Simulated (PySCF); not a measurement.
# C5H7F3O: runs on many settings, part 2 of 2

PySCF 2.14.0. Atoms count from 0. Earlier steps stand in the parts before.

## 4. NMR shieldings: B97-2/def2-SVPD

The job: settings as JSON, then the geometry in Å.

```
{"job": {"kind": "nmr", "xc": "B97-2", "basis": "def2-SVPD", "pop": false}, "charge": 0, "multiplicity": 1}
C     -1.503404    -0.816884    -0.261855
C     -1.000397     0.420552     0.441125
C     -0.632851     1.621088    -0.384802
F     -0.743717     1.530035    -1.730504
C      0.449463     0.838803     0.302510
O      1.315361     0.092011    -0.512299
C      1.878345    -0.968970     0.105256
F      2.816697    -0.573669     1.011379
F      2.522179    -1.698928    -0.808934
H     -2.547661    -0.684908    -0.537898
H     -0.929377    -0.994283    -1.168158
H     -1.426824    -1.686340     0.388418
H     -1.465256     0.621694     1.398553
H     -0.857074     2.629308    -0.056895
H      0.946924     1.301055     1.150890
H      1.169991    -1.621619     0.651804
```

With the program's defaults for keys left out, this is: GIAO B97-2/def2-SVPD NMR shielding, non-relativistic, gas phase.

Output:

```text
coarse grid: 14120 points
cycle   1  E = -568.6614197875  dE =  1.393e+00  |g| = 9.234e-01  |ddm| = 6.213e+00
cycle   2  E = -568.5084224131  dE =  1.530e-01  |g| = 1.345e+00  |ddm| = 2.509e+00
cycle   3  E = -568.8118112392  dE = -3.034e-01  |g| = 7.163e-02  |ddm| = 1.508e+00
cycle   4  E = -568.8124741470  dE = -6.629e-04  |g| = 4.197e-02  |ddm| = 1.589e-01
cycle   5  E = -568.8128493869  dE = -3.752e-04  |g| = 8.544e-03  |ddm| = 7.221e-02
cycle   6  E = -568.8128610811  dE = -1.169e-05  |g| = 2.751e-03  |ddm| = 1.512e-02
cycle   7  E = -568.8128624276  dE = -1.347e-06  |g| = 5.222e-04  |ddm| = 3.584e-03
final grid: 139664 points
cycle   8  E = -568.8831381875  dE = -5.376e-05  |g| = 1.136e-02  |ddm| = 1.837e-01
cycle   9  E = -568.8831124362  dE =  2.575e-05  |g| = 1.692e-02  |ddm| = 2.357e-02
cycle  10  E = -568.8831585369  dE = -4.610e-05  |g| = 8.604e-04  |ddm| = 1.464e-02
cycle  11  E = -568.8831586951  dE = -1.582e-07  |g| = 2.180e-04  |ddm| = 1.448e-03
cycle  12  E = -568.8831587018  dE = -6.753e-09  |g| = 1.072e-04  |ddm| = 4.364e-04
cycle  13  E = -568.8831587040  dE = -2.166e-09  |g| = 1.642e-05  |ddm| = 1.525e-04
cycle  14  E = -568.8831587040  dE = -4.502e-11  |g| = 5.789e-06  |ddm| = 3.077e-05
converged SCF energy = -568.8831587040

GIAO shielding tensors (ppm)
atom      isotropic    diamagn.    paramagn.     s11        s22        s33       span
  0 C      187.859     249.363     -61.504    179.831    189.287    194.459     14.628
  1 C      177.000     236.641     -59.641    151.754    167.750    211.495     59.741
  2 C      125.012     230.137    -105.125     76.143    103.581    195.314    119.171
  3 F      450.217     463.709     -13.492    419.491    445.348    485.811     66.320
  4 C      142.476     216.907     -74.431    102.621    124.054    200.754     98.133
  5 O      248.656     379.088    -130.432    195.672    250.332    299.963    104.290
  6 C       75.536     232.043    -156.507     56.369     78.919     91.321     34.952
  7 F      291.530     462.460    -170.930    225.318    276.973    372.300    146.982
  8 F      294.228     467.888    -173.660    214.643    314.141    353.901    139.258
  9 H       30.629      22.017       8.611     25.429     27.966     38.491     13.062
 10 H       30.502      27.736       2.766     26.189     30.268     35.048      8.860
 11 H       30.799      26.986       3.813     26.111     28.609     37.678     11.567
 12 H       31.025      39.303      -8.278     24.888     27.551     40.635     15.747
 13 H       27.522      31.541      -4.019     22.147     26.791     33.628     11.481
 14 H       28.544      36.276      -7.732     22.027     28.359     35.245     13.218
 15 H       25.508      32.446      -6.939     21.878     26.407     28.238      6.360
```

It took 63 s on 1 thread of Arm Neoverse N1, shared host; peak memory 1 GiB.

Key values: δ C6 117.8, C2 68.3, C4 50.9, C1 16.3, H15 6.49, H13 4.47 ppm.

## 5. NMR shieldings: PBE0/6-31G*

Same as in step 4 but for these lines:

```diff
@@ -1,2 +1,2 @@
-{"job": {"kind": "nmr", "xc": "B97-2", "basis": "def2-SVPD", "pop": false}, "charge": 0, "multiplicity": 1}
+{"job": {"kind": "nmr", "xc": "PBE0", "basis": "6-31G*", "pop": true, "scf": {"aux": "sto-3g", "max_cycle": 76}}, "charge": 0, "multiplicity": 1}
 C     -1.503404    -0.816884    -0.261855
```

Level: GIAO PBE0/6-31G* NMR shielding, non-relativistic, gas phase.

Output:

```text
final grid: 139664 points
cycle   1  E = -574.4839831456  dE =  1.166e+00  |g| = 7.583e-01  |ddm| = 3.940e+00
cycle   2  E = -574.4913901729  dE = -7.407e-03  |g| = 8.256e-01  |ddm| = 1.080e+00
cycle   3  E = -574.6162350864  dE = -1.248e-01  |g| = 7.671e-02  |ddm| = 6.316e-01
cycle   4  E = -574.6175578561  dE = -1.323e-03  |g| = 2.642e-02  |ddm| = 7.378e-02
cycle   5  E = -574.6177039451  dE = -1.461e-04  |g| = 5.812e-03  |ddm| = 3.739e-02
cycle   6  E = -574.6177106649  dE = -6.720e-06  |g| = 1.812e-03  |ddm| = 6.696e-03
cycle   7  E = -574.6177113029  dE = -6.379e-07  |g| = 4.776e-04  |ddm| = 1.933e-03
cycle   8  E = -574.6177113487  dE = -4.583e-08  |g| = 1.255e-04  |ddm| = 6.345e-04
cycle   9  E = -574.6177113519  dE = -3.172e-09  |g| = 3.987e-05  |ddm| = 1.336e-04
cycle  10  E = -574.6177113522  dE = -3.383e-10  |g| = 1.172e-05  |ddm| = 4.905e-05
converged SCF energy = -574.6177113522

GIAO shielding tensors (ppm)
atom      isotropic    diamagn.    paramagn.     s11        s22        s33       span
  0 C      170.185     242.347     -72.163    161.904    170.603    178.047     16.143
  1 C      183.612     252.612     -69.000    165.494    172.871    212.472     46.978
  2 C      145.751     251.564    -105.813    109.151    128.725    199.377     90.225
  3 F      415.254     469.764     -54.510    383.089    407.466    455.207     72.118
  4 C      156.206     244.285     -88.079    122.847    140.570    205.201     82.354
  5 O      262.407     393.203    -130.796    232.422    263.629    291.171     58.749
  6 C      106.527     239.582    -133.055     87.064    110.793    121.725     34.661
  7 F      292.037     468.221    -176.184    226.843    270.504    378.765    151.922
  8 F      296.738     465.160    -168.421    223.367    297.919    368.930    145.563
  9 H       35.980      34.054       1.926     31.977     33.884     42.079     10.101
 10 H       36.316      34.719       1.597     33.041     35.869     40.038      6.997
 11 H       36.207      34.942       1.265     32.448     34.682     41.491      9.043
 12 H       37.110      37.053       0.057     32.424     33.593     45.312     12.889
 13 H       33.745      35.283      -1.538     28.450     32.536     40.250     11.800
 14 H       34.842      35.067      -0.225     28.815     34.467     41.244     12.429
 15 H       31.594      32.490      -0.896     27.734     31.840     35.209      7.475
```

Run time: 22 s. Hardware: 1 thread of Arm Neoverse N1, shared host.

A normal end doesn't make this result sound: the fitting basis sto-3g is not made for Coulomb and exchange fitting here. Its shieldings differ from those of step 2 (B97-D/pcSseg-1) by up to 52 ppm (C6).

## 6. Shielding tensors: BP86/pcSseg-1

Same as in step 5 but for these lines:

```diff
@@ -1,4 +1,4 @@
-{"job": {"kind": "nmr", "xc": "PBE0", "basis": "6-31G*", "pop": true, "scf": {"aux": "sto-3g", "max_cycle": 76}}, "charge": 0, "multiplicity": 1}
+{"job": {"kind": "nmr", "xc": "BP86", "basis": "pcSseg-1", "pop": true, "scf": {"max_cycle": 70}}, "charge": 0, "multiplicity": 1}
 C     -1.503404    -0.816884    -0.261855
-C     -1.000397     0.420552     0.441125
+C     -1.251900    -0.198166     0.089635
 C     -0.632851     1.621088    -0.384802
```

Method: GIAO BP86/pcSseg-1 NMR shielding, non-relativistic, gas phase.

Output:

```text
final grid: 139664 points
cycle   1  E = -567.0149345981  dE =  3.538e+00  |g| = 1.977e+00  |ddm| = 4.329e+00
cycle   2  E = -562.7529028404  dE =  4.262e+00  |g| = 4.133e+00  |ddm| = 7.263e+00
cycle   3  E = -567.3713594486  dE = -4.618e+00  |g| = 1.055e+00  |ddm| = 7.100e+00
cycle   4  E = -567.2422378699  dE =  1.291e-01  |g| = 1.172e+00  |ddm| = 4.219e+00
cycle   5  E = -567.7467820114  dE = -5.045e-01  |g| = 2.085e-01  |ddm| = 2.987e+00
cycle   6  E = -567.7499035490  dE = -3.122e-03  |g| = 1.818e-01  |ddm| = 5.342e-01
cycle   7  E = -567.7559153377  dE = -6.012e-03  |g| = 5.360e-02  |ddm| = 3.011e-01
cycle   8  E = -567.7568054844  dE = -8.901e-04  |g| = 2.141e-02  |ddm| = 1.152e-01
cycle   9  E = -567.7569241372  dE = -1.187e-04  |g| = 1.001e-02  |ddm| = 5.059e-02
cycle  10  E = -567.7569384003  dE = -1.426e-05  |g| = 6.073e-03  |ddm| = 1.546e-02
cycle  11  E = -567.7569499076  dE = -1.151e-05  |g| = 2.520e-03  |ddm| = 1.212e-02
cycle  12  E = -567.7569514672  dE = -1.560e-06  |g| = 4.602e-04  |ddm| = 5.010e-03
cycle  13  E = -567.7569515103  dE = -4.313e-08  |g| = 1.581e-04  |ddm| = 9.655e-04
cycle  14  E = -567.7569515138  dE = -3.465e-09  |g| = 1.021e-04  |ddm| = 2.531e-04
cycle  15  E = -567.7569515158  dE = -2.003e-09  |g| = 1.449e-05  |ddm| = 1.377e-04
cycle  16  E = -567.7569515158  dE = -1.955e-11  |g| = 1.113e-05  |ddm| = 2.467e-05
converged SCF energy = -567.7569515158

GIAO shielding tensors (ppm)
atom      isotropic    diamagn.    paramagn.     s11        s22        s33       span
  0 C      158.978     244.189     -85.210     96.244    150.906    229.785    133.540
  1 C      178.146     282.438    -104.292     65.261    101.813    367.365    302.104
  2 C       55.862     251.499    -195.637     26.057     29.365    112.164     86.107
  3 F      365.511     471.520    -106.009    312.265    334.163    450.106    137.841
  4 C       77.174     253.961    -176.786     41.967     72.462    117.095     75.128
  5 O      188.203     397.653    -209.450    117.357    162.739    284.511    167.154
  6 C       54.008     242.727    -188.719     32.853     59.552     69.619     36.766
  7 F      249.050     471.413    -222.362    180.629    218.772    347.750    167.121
  8 F      255.531     468.231    -212.700    167.685    273.867    325.041    157.356
  9 H       18.523      21.515      -2.992      8.269     16.195     31.106     22.837
 10 H       21.726      19.435       2.291     17.382     20.649     27.149      9.767
 11 H       18.297      20.676      -2.379      8.466     16.202     30.223     21.757
 12 H       19.651      25.874      -6.223     13.436     20.358     25.159     11.723
 13 H       26.057      32.046      -5.988     21.676     27.241     29.255      7.579
 14 H       26.910      32.999      -6.089     22.394     28.368     29.967      7.573
 15 H       25.047      28.602      -3.556     21.211     24.949     28.980      7.769
```

Wall time 75 s (1 thread of Arm Neoverse N1, shared host); peak memory 0.72 GiB.

The run ended normally, but its values are not to be used for the molecule: one atom of the first bond was moved so that the bond is 0.5 times as long. Its HOMO lies at -4.08 eV, against -6.77 eV in step 2 (B97-D/pcSseg-1), a different level, so the two don't compare directly.

## 7. Run by run: NMR shifts

Shifts (ppm) of some atoms, chosen among heavy atoms and hydrogens apart, with basis size and wall time:

| run | C6 | H15 | H13 | F7 | F8 | F3 | O5 | functions | time |
| --- | --- | --- | --- | --- | --- | --- | --- | --- | --- |
| B97-D/pcSseg-1 | 127.6 | 6.67 | 4.61 | -111.8 | -113.2 | -283.3 | 111.1 | 188 | 2.8 min |
| B97-2/def2-SVPD | 117.8 | 6.49 | 4.47 | -91.7 | -94.4 | -250.4 | 87.8 | 248 | 63 s |

## 8. Results

What follows sums up all 2 parts.

| quantity | value |
| --- | --- |
| ¹³C shifts against TMS (B97-D/pcSseg-1) | 127.6, 75.7, 56.3, 19.5, 7.9 ppm |
| ¹H shifts against TMS (B97-D/pcSseg-1, means over atoms taken as alike) | 6.67, 4.61, 3.51, 1.44, 0.93 ppm |
| ¹⁹F shifts against CFCl3 (B97-D/pcSseg-1) | -111.8, -113.2, -283.3 ppm |
| ¹⁷O shifts against H2O (B97-D/pcSseg-1) | 111.1 ppm |
| range of the shift of F3 | -283.3 to -250.4 ppm |
| property runs in this session | 5, of which 1 failed and 2 gave unsound results |

What this shows: Single values in the summary come from the first sound run of each kind (B97-D/pcSseg-1), which need not be the best level. H15 (hydrogen on an sp3 CH bonded to 2 F and O) lies farthest downfield among hydrogen, at 6.67 ppm; its carbon carries F and O, which withdraws density. At B97-D/pcSseg-1: The largest span, 166 ppm, is at F7, where the paramagnetic term is -212 ppm. Across the 2 runs the shift of F3 moves most, between -283.3 (B97-D/pcSseg-1) and -250.4 ppm (B97-2/def2-SVPD).
